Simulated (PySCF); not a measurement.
# C5H6Cl2O2: runs on many settings

Aim: see how C5H6Cl2O2 (`C=COC(=O)CC(Cl)Cl`) answers to the choice of functional, basis, grid and SCF options, and what happens with inputs that are wrong on purpose.

Programs: PySCF 2.14.0, with density-fitted response routines of our own. Each step states its level of theory. These are calculated values for one molecule in the gas phase, unless marked as measured. Atoms are numbered from 0 throughout.

## 1. The molecule as given

15 atoms, charge 0, multiplicity 1; geometry from: GFN2-xTB.

Bonds of the start (Å): C0–C1 1.32, C1–O2 1.38, O2–C3 1.34, C3–O4 1.20, C3–C5 1.52, C5–C6 1.52, C6–Cl7 1.78, C6–Cl8 1.78, C0–H9 1.08, C0–H10 1.07, C1–H11 1.08, C5–H12 1.09, C5–H13 1.09, C6–H14 1.09.

## 2. Indirect couplings: BLYP/3-21G

The job: settings as JSON, then the geometry in Å.

```
{"job": {"kind": "j", "xc": "BLYP", "basis": "3-21G", "scf": {"conv": 1e-06}}, "charge": 0, "multiplicity": 1}
C      3.252484     0.560865     0.519622
C      2.191175    -0.154843     0.203581
O      0.919655     0.295080     0.499580
C     -0.122437    -0.484682     0.197314
O     -0.048652    -1.567440    -0.313912
C     -1.423685     0.182448     0.617969
C     -2.525156    -0.178571    -0.361274
Cl    -4.111299     0.317261     0.265152
Cl    -2.229343     0.620575    -1.923351
H      3.161038     1.509849     1.016927
H      4.238034     0.207894     0.283701
H      2.223600    -1.114013    -0.296040
H     -1.687671    -0.194047     1.610201
H     -1.285104     1.262113     0.679125
H     -2.557052    -1.254500    -0.547808
```

Level: BLYP/3-21G indirect spin-spin coupling, non-relativistic, gas phase.

Launch:

```
$ OMP_NUM_THREADS=1 python probes_run.py task.json out
```

The driver reads the jobs from task.json and runs them one after another.

Standard output:

```text
final grid: 134184 points
cycle   1  E = -1258.2677446450  dE =  6.589e-01  |g| = 1.048e+00  |ddm| = 4.195e+00
cycle   2  E = -1257.1535337740  dE =  1.114e+00  |g| = 2.498e+00  |ddm| = 3.619e+00
cycle   3  E = -1258.3985837451  dE = -1.245e+00  |g| = 6.779e-01  |ddm| = 3.032e+00
cycle   4  E = -1258.4889745274  dE = -9.039e-02  |g| = 1.643e-01  |ddm| = 7.234e-01
cycle   5  E = -1258.4933009523  dE = -4.326e-03  |g| = 5.919e-02  |ddm| = 1.854e-01
cycle   6  E = -1258.4941386337  dE = -8.377e-04  |g| = 1.469e-02  |ddm| = 8.328e-02
cycle   7  E = -1258.4941872939  dE = -4.866e-05  |g| = 4.785e-03  |ddm| = 2.055e-02
cycle   8  E = -1258.4941920059  dE = -4.712e-06  |g| = 2.147e-03  |ddm| = 6.040e-03
cycle   9  E = -1258.4941930521  dE = -1.046e-06  |g| = 5.784e-04  |ddm| = 2.881e-03
cycle  10  E = -1258.4941931251  dE = -7.302e-08  |g| = 3.421e-04  |ddm| = 9.257e-04
converged SCF energy = -1258.4941931251

Indirect spin-spin couplings (Hz)
  i      j    bonds     total        FC       PSO       DSO        SD
  0 C    9 H    1    117.652   116.245     0.666     0.741         -
  0 C   10 H    1    122.127   120.778     0.647     0.702         -
  0 C   11 H    2      2.016     3.327    -0.807    -0.505         -
  0 C   12 H    5      0.263     0.392     0.051    -0.180         -
  1 C    9 H    2     -7.360    -5.764    -1.182    -0.415         -
  1 C   10 H    2      3.776     5.360    -1.179    -0.406         -
  1 C   11 H    1    134.536   133.220     0.155     1.161         -
  1 C   12 H    4     -0.476    -0.304     0.072    -0.244         -
  1 C   13 H    4      0.240     0.419     0.044    -0.223         -
  2 O    9 H    3     -2.091    -2.260     0.236    -0.067         -
  2 O   10 H    3     -7.400    -7.777     0.126     0.251         -
  2 O   11 H    2     -0.449    -0.786     0.262     0.075         -
  2 O   12 H    3      0.591     0.534     0.041     0.016         -
  2 O   13 H    3     -0.738    -0.633     0.109    -0.214         -
  2 O   14 H    4      0.357     0.266    -0.025     0.116         -
  3 C    9 H    4     -0.505    -0.375     0.123    -0.253         -
  3 C   10 H    4      0.370     0.557     0.120    -0.306         -
  3 C   11 H    3      2.137     2.417    -0.470     0.190         -
  3 C   12 H    2     -4.681    -4.971    -0.045     0.335         -
  3 C   13 H    2     -4.428    -4.655    -0.067     0.293         -
  3 C   14 H    3      1.570     1.479    -0.257     0.349         -
  4 O   11 H    4      0.210     0.201     0.267    -0.258         -
  4 O   12 H    3     -0.559    -0.802     0.159     0.083         -
  4 O   13 H    3     -0.370    -0.815     0.186     0.259         -
  5 C    9 H    5      0.433     0.465     0.037    -0.069         -
  5 C   10 H    5      0.647     0.774     0.091    -0.217         -
  5 C   11 H    4     -0.264    -0.117     0.111    -0.257         -
  5 C   12 H    1    108.728   106.604     0.895     1.228         -
  5 C   13 H    1    115.076   113.045     0.767     1.264         -
  5 C   14 H    2     -0.991    -1.157     0.024     0.142         -
  6 C   12 H    2     -1.345    -1.618     0.053     0.219         -
  6 C   13 H    2     -4.771    -4.920    -0.057     0.206         -
  6 C   14 H    1    138.296   136.794     0.037     1.466         -
  9 H   10 H    2     -5.329    -3.514     1.637    -3.452         -
  9 H   11 H    3      8.599    11.055     0.657    -3.114         -
  9 H   12 H    6     -0.428    -0.198     0.125    -0.355         -
  9 H   14 H    7     -0.404    -0.002     0.259    -0.661         -
 10 H   11 H    3      5.266     5.885    -0.097    -0.521         -
 10 H   12 H    6     -0.726    -0.212     0.294    -0.808         -
 10 H   13 H    6     -0.542    -0.051     0.265    -0.756         -
 10 H   14 H    7     -0.382    -0.004     0.241    -0.619         -
 11 H   12 H    5     -0.478     0.093     0.403    -0.974         -
 11 H   13 H    5     -0.684     0.024     0.491    -1.199         -
 12 H   13 H    2    -13.535   -13.327     1.009    -1.218         -
 12 H   14 H    3      1.787     1.461     0.191     0.135         -
 13 H   14 H    3      7.139     8.330     1.025    -2.216         -
```

It took 9.2 s on 1 thread of Arm Neoverse V2, shared host.

This basis has no tight s functions, so the Fermi-contact terms are rough.

A choice of the couplings up to four bonds, sorted by the number of bonds, with means over like pairs; isotopes 13C, 1H, 17O:

```csv
pair,bonds,J (Hz),Fermi contact (Hz),dihedral (°)
C6–H14,1,138.3,136.8,–
C1–H11,1,134.5,133.2,–
C0–H10,1,122.1,120.8,–
C0–H9,1,117.7,116.2,–
C5–H12,1,111.9,109.8,–
H12–H13,2,-13.5,-13.3,–
C1–H9,2,-7.4,-5.8,–
H9–H10,2,-5.3,-3.5,–
C3–H12,2,-4.6,-4.8,–
C1–H10,2,3.8,5.4,–
C6–H12,2,-3.1,-3.3,–
C0–H11,2,2.0,3.3,–
H9–H11,3,8.6,11.1,180
O2–H10,3,-7.4,-7.8,-180
H10–H11,3,5.3,5.9,0
H12–H14,3,4.5,4.9,–
C3–H11,3,2.1,2.4,2
O2–H9,3,-2.1,-2.3,0
C3–H14,3,1.6,1.5,49
```

The spin-dipole term was not solved, so all couplings lack that part.

The response was solved for the nuclei of H alone, so couplings that need other nuclei can be missing.

Quadrupole couplings from the field gradients of the same density:

```csv
atom,isotope,eQq/h (MHz),η
Cl7,35Cl,-70.3,0.04
Cl8,35Cl,-70.2,0.05
O2,17O,-8.608,0.11
O4,17O,8.050,0.16
```

## 3. NMR shieldings: PBE0/6-31++G**

Settings changed since step 2:

```diff
@@ -1,2 +1,2 @@
-{"job": {"kind": "j", "xc": "BLYP", "basis": "3-21G", "scf": {"conv": 1e-06}}, "charge": 0, "multiplicity": 1}
+{"job": {"kind": "nmr", "xc": "PBE0", "basis": "6-31++G**", "pop": false}, "charge": 0, "multiplicity": 1}
 C      3.252484     0.560865     0.519622
```

Method: GIAO PBE0/6-31++G** NMR shielding, non-relativistic, gas phase.

Standard output:

```text
coarse grid: 14576 points
cycle   1  E = -1264.1724235453  dE =  1.488e+00  |g| = 9.025e-01  |ddm| = 5.059e+00
cycle   2  E = -1263.7765494990  dE =  3.959e-01  |g| = 1.685e+00  |ddm| = 4.739e+00
cycle   3  E = -1264.3315684181  dE = -5.550e-01  |g| = 2.592e-01  |ddm| = 3.168e+00
cycle   4  E = -1264.3439339764  dE = -1.237e-02  |g| = 8.745e-02  |ddm| = 6.677e-01
cycle   5  E = -1264.3452678531  dE = -1.334e-03  |g| = 2.310e-02  |ddm| = 1.676e-01
cycle   6  E = -1264.3453917900  dE = -1.239e-04  |g| = 5.373e-03  |ddm| = 6.915e-02
cycle   7  E = -1264.3453979511  dE = -6.161e-06  |g| = 2.017e-03  |ddm| = 1.443e-02
final grid: 134184 points
cycle   8  E = -1264.2628469062  dE = -1.446e-05  |g| = 1.245e-02  |ddm| = 1.060e-01
cycle   9  E = -1264.2627943674  dE =  5.254e-05  |g| = 2.033e-02  |ddm| = 4.653e-02
cycle  10  E = -1264.2628796360  dE = -8.527e-05  |g| = 2.013e-03  |ddm| = 3.323e-02
cycle  11  E = -1264.2628804068  dE = -7.707e-07  |g| = 5.414e-04  |ddm| = 3.112e-03
cycle  12  E = -1264.2628804631  dE = -5.632e-08  |g| = 1.259e-04  |ddm| = 1.312e-03
cycle  13  E = -1264.2628804664  dE = -3.289e-09  |g| = 4.283e-05  |ddm| = 3.151e-04
cycle  14  E = -1264.2628804668  dE = -4.093e-10  |g| = 1.422e-05  |ddm| = 8.695e-05
converged SCF energy = -1264.2628804668

GIAO shielding tensors (ppm)
atom      isotropic    diamagn.    paramagn.     s11        s22        s33       span
  0 C      102.828     255.549    -152.721      8.785    119.065    180.633    171.848
  1 C       59.915     257.916    -198.001    -42.442     86.163    136.025    178.468
  2 O      100.505     394.529    -294.023    -48.846    131.680    218.682    267.529
  3 C       38.006     253.305    -215.299    -54.772     81.380     87.409    142.182
  4 O      -35.917     399.432    -435.348   -290.418   -162.600    345.268    635.687
  5 C      146.799     249.304    -102.505    125.728    139.029    175.640     49.912
  6 C      120.424     252.222    -131.798     81.926    134.218    145.127     63.200
  7 Cl     708.053    1138.730    -430.676    426.052    666.450   1031.657    605.605
  8 Cl     692.971    1141.573    -448.602    458.074    596.847   1023.992    565.918
  9 H       26.591      32.080      -5.489     24.012     25.104     30.657      6.644
 10 H       26.824      27.045      -0.221     25.063     25.599     29.812      4.749
 11 H       23.717      31.567      -7.850     20.202     22.114     28.834      8.631
 12 H       28.823      29.767      -0.944     24.250     28.978     33.243      8.992
 13 H       28.609      31.271      -2.662     25.185     28.650     31.993      6.808
 14 H       25.318      29.532      -4.213     20.885     25.306     29.765      8.880
```

Wall time 34 s (1 thread of Arm Neoverse V2, shared host); peak memory 0.95 GiB.

The references, computed at this level on geometries of the same kind, shield at (ppm): 1H TMS 31.85, 13C TMS 198.5, 17O H2O 338.1. Their shielding less the atom's gives the shift. The references are single molecules in the gas phase, so shifts against H2O, NH3, PH3, H3PO4 or CFCl3 are not on the usual liquid scales and can be off by tens of ppm. Atoms listed in one row are averaged.

```csv
atoms,environment,σ (ppm),δ (ppm)
C3,ester carbonyl carbon,38.0,160.5
C1,alkene carbon bearing oxygen,59.9,138.5
C0,β carbon of an enol-ether or enamine type C=C,102.8,95.6
C6,sp3 CH bonded to 2 Cl,120.4,78.0
C5,sp3 CH2 α to a carbonyl,146.8,51.7
H11,hydrogen on an alkene carbon bearing oxygen,23.72,8.14
H14,hydrogen on an sp3 CH bonded to 2 Cl,25.32,6.53
H9,hydrogen on a β carbon of an enol-ether or enamine type C=C,26.59,5.26
H10,hydrogen on a β carbon of an enol-ether or enamine type C=C,26.82,5.03
"H12, H13",hydrogen on an sp3 CH2 α to a carbonyl,28.72,3.14
O4,ester carbonyl oxygen,-35.9,374.0
O2,ester alkoxy oxygen,100.5,237.6
"Cl7, Cl8",chlorine bonded to C,701,–
```

Orbitals, density, ELF and potential are computed afterwards from the orbital file.

Frontier orbitals at PBE0/6-31++G**, with the share of their density that lies nearest to each atom:

```csv
orbital,energy (eV),lies on
HOMO,-7.78,C0 37 %; C1 27 %; O2 16 %
LUMO,-0.99,C3 28 %; O4 16 %; C0 11 %
```

ELF in a plane through or near 10 of the atoms.

Ten even steps from '0' (0.00) to '9' (1.00):
```
0000000000000000000000000000
0000000000000000000000000000
0000000000000000000000000000
0000001100000001200011100000
0000017960000017840045410000
0000039991011039980078740000
0000039991166129980189862000
0000028971288417862172274100
0001566264476536247564486200
0005998285774769487485796200
0007999583577719581166886200
0006998341433425136751564100
0001993069921685029970011000
0000110089914777109981000000
0000000089806888306950000000
0000000058304666200200000000
0000000001001222000000000000
0000000000000000000000000000
0000000000000000000000000000
0000000000000000000000000000
```
The map spans 13.7 Å across and 8.3 Å up, centred on the molecule. Atoms in the plane (x, y in Å): C0 (-3.3, 0.3), C1 (-2.2, -0.3), O2 (-1.0, 0.3), C3 (0.1, -0.4), C5 (1.4, 0.6), C6 (2.6, -0.2), Cl7 (4.1, 0.7), H10 (-4.2, -0.2), H11 (-2.1, -1.4), H14 (2.7, -1.2).

log10 of the density (e/Å³) in the same plane.

Values, 10 rows by 14 columns:
```
-4.0 -4.0 -4.0 -4.0 -4.0 -4.0 -4.0 -4.0 -4.0 -4.0 -4.0 -4.0 -4.0 -4.0
-4.0 -4.0 -4.0 -3.3 -3.3 -4.0 -4.0 -3.4 -3.0 -3.3 -3.0 -2.9 -3.6 -4.0
-4.0 -4.0 -2.9 -1.8 -1.8 -2.7 -2.6 -2.0 -1.4 -2.0 -1.6 -1.5 -2.4 -3.8
-4.0 -3.6 -2.1 -0.5 -0.6 -1.3 -0.9 -1.0  0.1 -1.1 -0.3  0.0 -1.4 -3.1
-4.0 -2.9 -1.2  0.0  0.1 -0.1  0.7 -0.4  0.7 -0.1  0.2  1.2 -0.9 -2.7
-4.0 -2.6 -0.7  0.1  0.3  0.3  0.4  0.3 -0.1  0.3 -0.1 -0.1 -1.3 -2.9
-4.0 -3.1 -1.6 -1.1 -0.3  0.0 -0.6  0.3 -0.9  0.0 -0.5 -1.6 -2.3 -3.6
-4.0 -4.0 -3.0 -2.5 -1.2 -0.8 -0.8  0.2 -1.1 -1.2 -1.5 -2.9 -3.6 -4.0
-4.0 -4.0 -4.0 -3.7 -2.6 -2.4 -1.8 -1.4 -2.1 -2.8 -3.0 -4.0 -4.0 -4.0
-4.0 -4.0 -4.0 -4.0 -4.0 -3.9 -3.4 -3.2 -3.6 -4.0 -4.0 -4.0 -4.0 -4.0
```
The map spans 13.7 Å across and 8.3 Å up, centred on the molecule. Atoms in the plane (x, y in Å): C0 (-3.3, 0.3), C1 (-2.2, -0.3), O2 (-1.0, 0.3), C3 (0.1, -0.4), C5 (1.4, 0.6), C6 (2.6, -0.2), Cl7 (4.1, 0.7), H10 (-4.2, -0.2), H11 (-2.1, -1.4), H14 (2.7, -1.2).

On the surface of density 0.002 e/bohr³ the electrostatic potential runs from -1.15 V near O4 to 1.39 V near H12.

(Continued in part 2 of 2.)
